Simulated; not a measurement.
# PdRuPt3: one candidate of a structure search, part 4 of 4

Aim: relax a trial structure of PdRuPt3 and see where it ends.

DFT PBE, scalar-relativistic, plane waves, PAW.

**6. Full relaxation**

The end of the coarse run is made exact in the group found at a tolerance of 0.06 Å and reduced to its primitive cell.

Input file input.yaml:

```yaml
crystal:
  lattice:
    - [3.4514170273, 0.0, 0.0]
    - [0.0, 3.4514170273, 0.0]
    - [0.0, 0.0, 7.5652661736]
  atoms:
    - { symbol: Ru, position: [0.0, 0.0, 0.0] }
    - { symbol: Pd, position: [0.5, 0.5, 0.0] }
    - { symbol: Pt, position: [0.0, 0.0, 0.3224008393] }
    - { symbol: Pt, position: [0.0, 0.0, 0.6775991607] }
    - { symbol: Pt, position: [0.5, 0.5, 0.5] }
basis:
  ecutwfc: 420
kpoints:
  mp_grid: { grid: [12, 12, 6] }
hamiltonian:
  xc: pbe
scf:
  occupations: { method: gaussian, width: 0.1 }
output:
  forces: true
  stress: true
  eigenvalues: true
  write_density: true
  write_potential: true
  elf: true
  volumetric_format: npy
relax:
  adjacent_minimum: "off"
  f_tol: 0.01
  max_steps: 80
  cell: { stress_tol: 0.05 }
```

Launch:

```sh
$ dft run input.yaml --threads 1 --pin off --max-ram 2560MiB --backend cpu --events-out ev --progress --plain --runs-dir out
```

The program printed:

```text
Warning: RAYON_NUM_THREADS=1 ignored (pool sized by the plan → 1); use --threads N
Engine: dft, x86_64-unknown-linux-gnu
Pseudopotentials: kind: paw
Pseudopotential: Ru, paw, valence charge 16, recommended cutoff 420 eV (normal), Ru.paw
Pseudopotential: Pd, paw, valence charge 18, recommended cutoff 420 eV (normal), Pd.paw
Pseudopotential: Pt, paw, valence charge 18, recommended cutoff 420 eV (normal), Pt.paw
Functional definition: PBE
  parameter kappa = 0.804
  parameter beta = 0.06672455060314922
  exchange = pbe_x(kappa = kappa, mu = beta*pi^2/3)
  correlation = pbe_c(beta = beta)
Crystal: 5 atoms, lattice volume = 90.120 Å³
Basis set: ecut = 420 eV, 1733 PW (Γ), exchange–correlation on 48×48×108 points (8 copies of the dense FFT grid, shifted against one another)
Bands: 53, of which v1, the nominal top of the filled ones, is band 44 counted from 1 (43 counted from 0)
Symmetry: 16 space group operations
Space group: P4/mmm (ITA 123), of the structure as read, at distance tolerance 4.5e-5 Å
k-points: 112 of 864
Non-local potential: Ru, projectors of the file, l = 0: 3, l = 1: 2, l = 2: 2, l = 3: 1
Non-local potential: Pd, projectors of the file, l = 0: 2, l = 1: 2, l = 2: 2, l = 3: 1
Non-local potential: Pt, projectors of the file, l = 0: 3, l = 1: 2, l = 2: 2, l = 3: 1
PAW form: soft (Blöchl's): semilocal exchange-correlation on the pseudo side does not see the compensation charge
PAW one-centre angular grid: Ru, 590 points (default); XC on 64 Gauss nodes
PAW one-centre angular grid: Pd, 590 points (default); XC on 64 Gauss nodes
PAW one-centre angular grid: Pt, 590 points (default); XC on 64 Gauss nodes
Initial density: superposition of atomic densities (neutral atoms: chi_scale 0, normalization atom), corrected by the library's trained network
Initial wavefunctions: pseudopotential atomic-orbital guess
Functional: x = pbe(κ = 0.804, μ = 0.2195149727645171), c = pbe(β = 0.06672455060314922)
SCF iter   1: F=—  HF=-50416.566504 eV  |F-HF|=—  |Δ(HF+E_count)|=         —  Δρ=1.37e-2  dr2=1.69e-1  ethr=1.77e-3  ⟨swp⟩=5.4  Hψ=20563  notcnv=0  defer=44
preconditioner: auto → Kerker (q_TF=auto, 2.717 Å⁻¹)  [metal: Δε(μ)=0.005 eV  Ē_g=6.622 eV  σ=0.100 eV  W_gap=0.03  n_scr=38 (ndim 8)  ℏωp=27.1 eV  f_vac=0.000  D(μ)=7.00/eV (n_scr^D=76)]
SCF iter   2: F=—  HF=-50416.553469 eV  |F-HF|=—  |Δ(HF+E_count)|=   1.30e-2  Δρ=6.43e-3  dr2=4.42e-2  ethr=1.92e-4  ⟨swp⟩=1.0  Hψ=6832  notcnv=0  defer=46
SCF iter   3: F=—  HF=-50416.549330 eV  |F-HF|=—  |Δ(HF+E_count)|=   4.14e-3  Δρ=8.52e-4  dr2=1.88e-3  ethr=5.02e-5  ⟨swp⟩=1.0  Hψ=5695  notcnv=0  defer=46
SCF iter   4: F=—  HF=-50416.549252 eV  |F-HF|=—  |Δ(HF+E_count)|=   7.73e-5  Δρ=2.98e-4  dr2=1.81e-4  ethr=2.13e-6  ⟨swp⟩=2.2  Hψ=8439  notcnv=0  defer=46
SCF iter   5: F=—  HF=-50416.549230 eV  |F-HF|=—  |Δ(HF+E_count)|=   2.21e-5  Δρ=1.11e-4  dr2=2.12e-5  ethr=2.05e-7  ⟨swp⟩=2.4  Hψ=8888  notcnv=0  defer=46
SCF iter   6: F=—  HF=-50416.549293 eV  |F-HF|=—  |Δ(HF+E_count)|=   6.28e-5  Δρ=3.34e-5  dr2=1.07e-6  ethr=2.41e-8  ⟨swp⟩=2.0  Hψ=7609  notcnv=0  defer=46
SCF iter   7: F=-50416.549293 eV  HF=-50416.549293 eV  |F-HF|=1.62e-9  |Δ(HF+E_count)|=   1.46e-7  Δρ=8.52e-6  dr2=7.56e-8  ethr=1.14e-10  ⟨swp⟩=12.5  Hψ=38664  notcnv=0
SCF 1 converged in 7 iterations: F = -50416.549293 eV  dr2 = 7.56e-8
relax step   1: F+E_penalty+E_count = -50416.54929320 eV  Δ(F+E_penalty+E_count) = +0.000e0 eV  max|allowed force component| = 4.954e-2 eV/Å  Δτ_max = 0.0000 Å  P = -0.528 GPa  Ω = 90.120 Å³  (7 SCF iters, dr2 threshold 1.00e-7 eV, accepted)
Crystal: 5 atoms, lattice volume = 89.508 Å³
Basis set: ecut = 420 eV, 1725 PW (Γ), exchange–correlation on 48×48×108 points (8 copies of the dense FFT grid, shifted against one another)
Initial density: handed on by an earlier stage of this run
Initial wavefunctions: those handed on with the density
iter 1 solved again at ethr=1.43e-5 eV; its pass at ethr=3.10e-3 eV (dr2=1.26e-2 eV) is discarded
SCF iter   1: F=—  HF=-50416.553675 eV  |F-HF|=—  |Δ(HF+E_count)|=         —  Δρ=2.68e-3  dr2=1.14e-2  ethr=1.43e-5  ⟨swp⟩=1.9  Hψ=25732  notcnv=0
preconditioner: auto → Kerker (q_TF=auto, 2.721 Å⁻¹)  [metal: Δε(μ)=0.009 eV  Ē_g=6.671 eV  σ=0.100 eV  W_gap=0.05  n_scr=38 (ndim 8)  ℏωp=27.2 eV  f_vac=0.000  D(μ)=7.24/eV (n_scr^D=84)]
SCF iter   2: F=—  HF=-50416.553129 eV  |F-HF|=—  |Δ(HF+E_count)|=   5.46e-4  Δρ=1.28e-3  dr2=3.13e-3  ethr=1.29e-5  ⟨swp⟩=1.0  Hψ=5936  notcnv=0
SCF iter   3: F=—  HF=-50416.552946 eV  |F-HF|=—  |Δ(HF+E_count)|=   1.83e-4  Δρ=1.94e-4  dr2=1.41e-4  ethr=3.56e-6  ⟨swp⟩=1.0  Hψ=5936  notcnv=0
SCF iter   4: F=—  HF=-50416.552987 eV  |F-HF|=—  |Δ(HF+E_count)|=   4.14e-5  Δρ=6.59e-5  dr2=8.62e-6  ethr=1.61e-7  ⟨swp⟩=1.2  Hψ=5963  notcnv=0
SCF iter   5: F=—  HF=-50416.552987 eV  |F-HF|=—  |Δ(HF+E_count)|=   6.59e-7  Δρ=2.63e-5  dr2=1.08e-6  ethr=9.79e-9  ⟨swp⟩=2.0  Hψ=8243  notcnv=0
SCF iter   6: F=-50416.552987 eV  HF=-50416.552987 eV  |F-HF|=1.38e-8  |Δ(HF+E_count)|=   6.47e-8  Δρ=7.17e-6  dr2=5.21e-8  ethr=5.68e-10  ⟨swp⟩=8.2  Hψ=35700  notcnv=0
SCF 2 converged in 6 iterations: F = -50416.552987 eV  dr2 = 5.21e-8
relax step   2: F+E_penalty+E_count = -50416.55298669 eV  Δ(F+E_penalty+E_count) = -3.693e-3 eV  max|allowed force component| = 2.647e-1 eV/Å  Δτ_max = 0.0128 Å  P = +0.870 GPa  Ω = 89.508 Å³  energy of the carried Pulay correction = +2.675e-4 eV  (6 SCF iters, dr2 threshold 5.00e-7 eV, accepted)
Crystal: 5 atoms, lattice volume = 90.097 Å³
iter 1 solved again at ethr=1.18e-5 eV; its pass at ethr=3.10e-3 eV (dr2=1.04e-2 eV) is discarded
SCF iter   1: F=—  HF=-50416.556681 eV  |F-HF|=—  |Δ(HF+E_count)|=         —  Δρ=2.40e-3  dr2=1.07e-2  ethr=1.18e-5  ⟨swp⟩=2.0  Hψ=18506  notcnv=0
preconditioner: auto → Kerker (q_TF=auto, 2.718 Å⁻¹)  [metal: Δε(μ)=0.001 eV  Ē_g=6.626 eV  σ=0.100 eV  W_gap=0.01  n_scr=38 (ndim 8)  ℏωp=27.1 eV  f_vac=0.000  D(μ)=7.29/eV (n_scr^D=84)]
SCF iter   2: F=—  HF=-50416.556265 eV  |F-HF|=—  |Δ(HF+E_count)|=   4.17e-4  Δρ=1.07e-3  dr2=2.61e-3  ethr=1.18e-5  ⟨swp⟩=1.0  Hψ=5936  notcnv=0
SCF iter   3: F=—  HF=-50416.556134 eV  |F-HF|=—  |Δ(HF+E_count)|=   1.31e-4  Δρ=1.94e-4  dr2=7.94e-5  ethr=2.97e-6  ⟨swp⟩=1.0  Hψ=5936  notcnv=0
SCF iter   4: F=—  HF=-50416.556176 eV  |F-HF|=—  |Δ(HF+E_count)|=   4.18e-5  Δρ=3.70e-5  dr2=6.42e-6  ethr=9.02e-8  ⟨swp⟩=1.1  Hψ=5955  notcnv=0
SCF iter   5: F=—  HF=-50416.556176 eV  |F-HF|=—  |Δ(HF+E_count)|=   1.30e-7  Δρ=1.57e-5  dr2=7.46e-7  ethr=7.30e-9  ⟨swp⟩=1.1  Hψ=5943  notcnv=0
SCF iter   6: F=-50416.556176 eV  HF=-50416.556176 eV  |F-HF|=1.36e-8  |Δ(HF+E_count)|=   3.36e-8  Δρ=5.81e-6  dr2=2.88e-8  ethr=5.68e-10  ⟨swp⟩=7.7  Hψ=34484  notcnv=0
SCF 3 converged in 6 iterations: F = -50416.556176 eV  dr2 = 2.88e-8
relax step   3: F+E_penalty+E_count = -50416.55617559 eV  Δ(F+E_penalty+E_count) = -3.189e-3 eV  max|allowed force component| = 5.933e-3 eV/Å  Δτ_max = 0.0095 Å  P = -0.348 GPa  Ω = 90.097 Å³  energy of the carried Pulay correction = +9.673e-6 eV  (6 SCF iters, dr2 threshold 5.00e-7 eV, accepted)
[... 12 lines left out ...]
relax step   4: F+E_penalty+E_count = -50416.55646939 eV  Δ(F+E_penalty+E_count) = -2.938e-4 eV  max|allowed force component| = 2.363e-2 eV/Å  Δτ_max = 0.0015 Å  P = +0.120 GPa  Ω = 89.839 Å³  energy of the carried Pulay correction = +1.227e-4 eV  (6 SCF iters, dr2 threshold 3.77e-7 eV, accepted)
[... 12 lines left out ...]
relax step   5: F+E_penalty+E_count = -50416.55648847 eV  Δ(F+E_penalty+E_count) = -1.908e-5 eV  max|allowed force component| = 5.786e-4 eV/Å  Δτ_max = 0.0011 Å  P = -0.003 GPa  Ω = 89.907 Å³  energy of the carried Pulay correction = +9.269e-5 eV  (6 SCF iters, dr2 threshold 4.54e-8 eV, accepted)
Initial wavefunctions: pseudopotential atomic-orbital guess (no wavefunctions were taken with the density)
iter 1 solved again at ethr=1.17e-7 eV; its pass at ethr=3.10e-3 eV (dr2=1.03e-4 eV) is discarded
SCF iter   1: F=—  HF=-50416.556260 eV  |F-HF|=—  |Δ(HF+E_count)|=         —  Δρ=5.58e-5  dr2=2.01e-7  ethr=1.17e-7  ⟨swp⟩=3.0  Hψ=35141  notcnv=0
preconditioner: auto → Kerker (q_TF=auto, 2.719 Å⁻¹)  [metal: Δε(μ)=0.003 eV  Ē_g=6.637 eV  σ=0.100 eV  W_gap=0.02  n_scr=38 (ndim 8)  ℏωp=27.1 eV  f_vac=0.000  D(μ)=7.30/eV (n_scr^D=84)]
SCF iter   2: F=—  HF=-50416.556313 eV  |F-HF|=—  |Δ(HF+E_count)|=   5.31e-5  Δρ=2.74e-5  dr2=4.31e-8  ethr=2.29e-10  ⟨swp⟩=2.2  Hψ=10239  notcnv=0
SCF iter   3: F=—  HF=-50416.556315 eV  |F-HF|=—  |Δ(HF+E_count)|=   2.27e-6  Δρ=4.21e-6  dr2=1.97e-9  ethr=4.90e-11  ⟨swp⟩=2.2  Hψ=9456  notcnv=0
SCF iter   4: F=—  HF=-50416.556315 eV  |F-HF|=—  |Δ(HF+E_count)|=   4.73e-8  Δρ=3.25e-7  dr2=5.54e-11  ethr=2.24e-12  ⟨swp⟩=2.1  Hψ=8826  notcnv=0
iter 5 did not close the SCF: its close was put off for the readings that it lacked (scf_convergence_deferred on its scf_iter line)
SCF iter   5: F=-50416.556315 eV  HF=-50416.556315 eV  |F-HF|=2.18e-11  |Δ(HF+E_count)|=  2.18e-11  Δρ=7.53e-8  dr2=3.82e-12  ethr=1.00e-12  ⟨swp⟩=1.0  Hψ=5936  notcnv=0
iter 6 did not close the SCF: its close was put off for the readings that it lacked (scf_convergence_deferred on its scf_iter line)
SCF iter   6: F=-50416.556315 eV  HF=-50416.556315 eV  |F-HF|=7.28e-12  |Δ(HF+E_count)|=  7.28e-12  Δρ=2.42e-8  dr2=6.47e-13  ethr=1.00e-12  ⟨swp⟩=1.0  Hψ=5936  notcnv=0
iter 7 did not close the SCF: its close was put off for the readings that it lacked (scf_convergence_deferred on its scf_iter line)
SCF iter   7: F=-50416.556315 eV  HF=-50416.556315 eV  |F-HF|=7.28e-12  |Δ(HF+E_count)|=  7.28e-12  Δρ=7.30e-9  dr2=6.58e-14  ethr=1.00e-12  ⟨swp⟩=1.0  Hψ=5936  notcnv=0
iter 8 did not close the SCF: its close was put off for the readings that it lacked (scf_convergence_deferred on its scf_iter line)
SCF iter   8: F=-50416.556315 eV  HF=-50416.556315 eV  |F-HF|=7.28e-12  |Δ(HF+E_count)|=  7.28e-12  Δρ=2.21e-9  dr2=7.99e-15  ethr=1.00e-12  ⟨swp⟩=1.0  Hψ=5936  notcnv=0
SCF iter   9: F=-50416.556315 eV  HF=-50416.556315 eV  |F-HF|=7.28e-12  |Δ(HF+E_count)|=  7.28e-12  Δρ=7.41e-10  dr2=8.81e-16  ethr=1.00e-12  ⟨swp⟩=2.0  Hψ=16832  notcnv=0
SCF 6 converged in 9 iterations: F = -50416.556315 eV  dr2 = 8.81e-16
relax step   6: F+E_penalty+E_count = -50416.55631499 eV  Δ(F+E_penalty+E_count) = +1.735e-4 eV  max|allowed force component| = 4.717e-4 eV/Å  Δτ_max = 0.0000 Å  P = -0.001 GPa  Ω = 89.907 Å³  stress off target by 8.19e-3 GPa  SCF on the basis re-selected at this cell (its energy is not comparable with the rows above)  (9 SCF iters)
basis re-selected at this cell: Δ(F+E_penalty+E_count) = +1.735e-4 eV, ΔP = +0.002 GPa vs the last step (what re-selecting the basis moved, of the pressure what is left beyond the Pulay correction that the steps carried, after the strain that the cell walked since its last selection, with what the two solves' SCF thresholds leave and, on support functions, any second-order correction that the steps lacked; it is no measure of the basis error at this ecutwfc). This SCF's stress stands 8.19e-3 GPa from its target on what of the cell is left free (relax.cell.stress_tol is 5.00e-2 GPa) and its largest allowed force component is 4.72e-4 eV/Å (relax.f_tol is 1.00e-2 eV/Å): within both
SCF converged after 9 iterations
Free energy (F): -50416.556315 eV
Harris-Foulkes:  -50416.556315 eV  (|F-HF|=7.28e-12)
Internal energy: -50416.519833 eV  (E = F + TS)
E sigma→0 (E₀):  -50416.538074 eV
Entropy (-TS):   -0.036482 eV (-7.296 meV/atom)
Fermi energy:    17.689666 eV
--- Per-component energies (eV) ---
  E_band       = -999.095296
  E_kinetic    = 2938.258701
  E_local      = -9300.968731  (includes V_loc(G=0)·N_el)
  E_nonlocal   = 1164.167658
  E_hartree    = 3486.338749
  E_xc         = -1139.822096
  E_vxc        = -1352.727477  (∫ρ·V_xc dr)
  E_paw        = -35575.091525  (= ΣΔE_a)
  E_vpaw       = -1420.503558  (= ΣTr[D̂ρ^β])
  E_aug_tail   = 0.000615  (compensation charges beyond the density's cutoff)
  E_ewald      = -11989.403204
  E_smearing   = -0.036482  (= −TS)
  E_closure    = -0.000000  (closes the sum)
  Σ components = -50416.556315   (vs F -50416.556315, Δ=0.00e0)
--- Forces (eV/Å), atoms counted from 1 ---
  atom   1  Ru     0.00000000     0.00000000     0.00000000
  atom   2  Pd     0.00000000    -0.00000000     0.00000000
  atom   3  Pt     0.00000000     0.00000000    -0.00047169
  atom   4  Pt     0.00000000     0.00000000     0.00047169
  atom   5  Pt     0.00000000     0.00000000     0.00000000
  max |Σ_I F_I| component: 5.42e-20 eV/Å
--- Stress (GPa, compression-positive) ---
       -0.005556       0.000000       0.000000
        0.000000      -0.005556       0.000000
        0.000000       0.000000       0.008186
  P = ⅓ Tr σ = -0.0010 GPa (-0.010 kbar)
--- Band table (eV; the first three rows and the last of 112) ---
  k-point 0: bands = ["-80.5783", "-80.5659", "-80.4615", "-66.8995", "-55.1578", "-35.2022", "-35.0247", "-34.7728", "-34.7728", "-34.6215", "-34.6215", "-34.6114", "-34.5517", "-34.5517", "-32.8425", "-32.8425", "-32.2902", "-25.3730", "-25.0661", "-25.0661", "9.4900", "11.6310", "11.7301", "12.0154", "12.3616", "12.5959", "13.2298", "13.6756", "13.6756", "13.7961", "13.8262", "14.3260", "14.3260", "14.6313", "14.9770", "14.9770", "15.8542", "15.8547", "16.4018", "16.4018", "16.6520", "16.6751", "17.7557", "17.8250", "18.1383", "18.1383", "18.6329", "20.4793", "23.7594", "23.8890", "23.8890", "26.4291", "28.3315"]
  k-point 1: bands = ["-80.5783", "-80.5659", "-80.4615", "-66.8995", "-55.1578", "-35.2056", "-35.0212", "-34.7728", "-34.7728", "-34.6215", "-34.6215", "-34.6113", "-34.5517", "-34.5517", "-32.8425", "-32.8425", "-32.2902", "-25.3733", "-25.0661", "-25.0661", "9.5685", "11.6403", "11.6935", "12.0162", "12.3011", "12.5748", "13.2339", "13.5498", "13.5498", "13.7841", "13.8228", "14.5133", "14.5133", "14.6535", "14.9976", "14.9976", "15.5812", "15.8598", "16.3830", "16.3830", "16.6652", "16.7526", "17.7528", "18.0066", "18.0066", "18.1156", "18.6319", "20.4791", "23.4304", "24.1348", "24.1348", "26.8921", "27.8066"]
  k-point 2: bands = ["-80.5783", "-80.5660", "-80.4615", "-66.8995", "-55.1578", "-35.2121", "-35.0145", "-34.7727", "-34.7727", "-34.6216", "-34.6216", "-34.6112", "-34.5517", "-34.5517", "-32.8425", "-32.8425", "-32.2902", "-25.3738", "-25.0661", "-25.0661", "9.7546", "11.4804", "11.6598", "12.0178", "12.4191", "12.5322", "13.1153", "13.3877", "13.3877", "13.6922", "13.8160", "14.6977", "14.7633", "14.7633", "15.1047", "15.1047", "15.2804", "15.8708", "16.3271", "16.3271", "16.6450", "16.9233", "17.7400", "17.7400", "17.7469", "18.5400", "18.6299", "20.4786", "22.9513", "24.7772", "24.7772", "26.8279", "26.8279"]
  k-point 111: bands = ["-80.5759", "-80.5654", "-80.4627", "-66.8975", "-55.1559", "-35.2124", "-35.0028", "-34.8172", "-34.8172", "-34.6363", "-34.6363", "-34.6154", "-34.5374", "-34.5374", "-32.8660", "-32.8660", "-32.2868", "-25.3703", "-25.0838", "-25.0838", "11.8430", "12.2695", "12.2695", "12.7504", "12.9771", "13.1587", "13.4277", "14.0561", "14.0561", "14.1460", "14.3331", "14.3331", "14.6628", "15.4011", "15.4087", "15.4087", "15.9128", "16.3279", "16.3583", "16.4708", "16.7801", "17.2015", "17.6447", "17.6447", "18.0429", "20.1324", "20.1324", "20.3831", "20.3831", "20.8082", "22.3767", "22.5374", "24.8384"]
--- Relaxed structure (5 steps of the walk, 5 accepted, 1 SCFs on fresh bases) ---
  F+E_penalty+E_count = -50416.55631499 eV   max|allowed force component| = 4.717e-4 eV/Å   (the final SCF, on the basis selected at the relaxed cell)
  cell:  # Å, volume = 89.9073 Å³
    - [3.4640880322427563, -1.204633482644055e-34, 0.0]
    - [-1.204633482644055e-34, 3.4640880322427563, 0.0]
    - [0.0, 0.0, 7.492334333298325]
  atoms:
    - { symbol: Ru, position: [-2.702867574198478e-35, 2.790056850785526e-36, 5.732526246169484e-21] }
    - { symbol: Pd, position: [0.5, 0.5, 5.732526246169484e-21] }
    - { symbol: Pt, position: [-6.103249361093338e-36, 1.7437855317409534e-37, 0.32277675871223677] }
    - { symbol: Pt, position: [-6.975142126963815e-36, 3.661949616656003e-36, 0.6772232412877633] }
    - { symbol: Pt, position: [0.5, 0.5, 0.5] }
```

It took 5 min on 1 thread of Intel Xeon at 2.50GHz (Skylake/Cascade Lake), shared host; peak memory 0.68 GiB.

Relaxation path:

| step | E - E(step 1) (eV/cell) | largest force component (eV/Å) | pressure (GPa) | volume (Å³) |
| --- | --- | --- | --- | --- |
| 1 | 0.0000 | 0.0495 | -0.53 | 90.12 |
| 2 | -0.0037 | 0.2647 | 0.87 | 89.51 |
| 3 | -0.0069 | 0.0059 | -0.35 | 90.10 |
| 4 | -0.0072 | 0.0236 | 0.12 | 89.84 |
| 5 | -0.0072 | 0.0006 | 0.00 | 89.91 |
| 6 | -0.0070 | 0.0005 | 0.00 | 89.91 |

Step 1 is the start. Step 6 repeats the geometry before it on a plane-wave basis chosen anew for that cell, so its energy need not be comparable with the rows above.

|  | before | after | change |
| --- | --- | --- | --- |
| a (Å) | 3.451 | 3.464 | +0.4 % |
| b (Å) | 3.451 | 3.464 | +0.4 % |
| c (Å) | 7.565 | 7.492 | -1.0 % |
| volume (Å³/atom) | 18.02 | 17.98 | -0.2 % |
| shortest distance (Å) | 2.439 | 2.418 | -0.8 % |
| space group (0.01 Å) | P4/mmm | P4/mmm | same |

The run keeps the 16 symmetry operations of the start, so it could not have lowered the symmetry.

Density in a lattice plane of the grid's cell (edges 3.46 and 7.49 Å, at 0.000 of the third edge), which holds Ru and Pt.

Ten even steps from ' ' (0.08 e/Å³) to '@' (11.07 e/Å³):
```
##++::              ::++
::..                  ..
                        
..                      
++==::              ::==
@@%%==..          ..==%%
@@%%==..          ..==%%
==--..              ..--
                        
                        
                        
==--..              ..--
@@%%==..          ..==%%
@@%%==..          ..==%%
++==::              ::==
..                      
                        
::..                  ..
##++::              ::++
@@%%==..          ..==%%
```
Columns run along the first of these edges and rows up along the second, over one cell in 12 and 20 even steps from the bottom left corner. Atoms in the plane (fractional): Ru at (1.00, 0.00), Pt at (1.00, 0.32), Pt at (1.00, 0.68).

ELF in the same plane.

Ten even steps from ' ' (0.10) to '@' (0.68):
```
%%@@%%--..........--%%@@
##**--..............--**
------::..      ..::----
++====--..      ..--====
%%%%**==::      ::==**%%
@@@@@@**--..  ..--**@@@@
@@@@@@**--..  ..--**@@@@
@@%%**--::..  ..::--**%%
==--::::..      ..::::--
::::::....      ....::::
==--::::..      ..::::--
@@%%**--::..  ..::--**%%
@@@@@@**--..  ..--**@@@@
@@@@@@**--..  ..--**@@@@
%%%%**==::      ::==**%%
++====--..      ..--====
------::..      ..::----
##**--..............--**
%%@@%%--..........--%%@@
  **@@++..::::::..++@@**
```
Columns run along the first of these edges and rows up along the second, over one cell in 12 and 20 even steps from the bottom left corner. Atoms in the plane (fractional): Ru at (1.00, 0.00), Pt at (1.00, 0.32), Pt at (1.00, 0.68).

Both are smooth fields of the valence electrons: close to the nuclei they are not physical.

**7. What came out**

This closing draws on all 4 parts. Changes of volume or cell count from the first structure of part 1.

```
                              quantity                                                                      value
symmetry at the end (tolerance 0.05 Å)                                               space group P4/mmm (No. 123)
                     conventional cell  a = 3.464 Å, b = 3.464 Å, c = 7.492 Å, α = 90.00°, β = 90.00°, γ = 90.00°
                                volume                                                              17.98 Å³/atom
              energy over the elements                                                              +0.81 eV/atom
                       gap on the mesh                                                               none (metal)
```

**Reading.** The space group P4/mmm (No. 123) is kept, and the volume per atom grows by 8.2 % from the first guess. The formation energy is positive, so the separate elements lie lower. No finished test with a distortion of lower symmetry is shown, so the end may be a saddle point. Spin-orbit coupling is left out for Pt. Other magnetic orders were not searched.
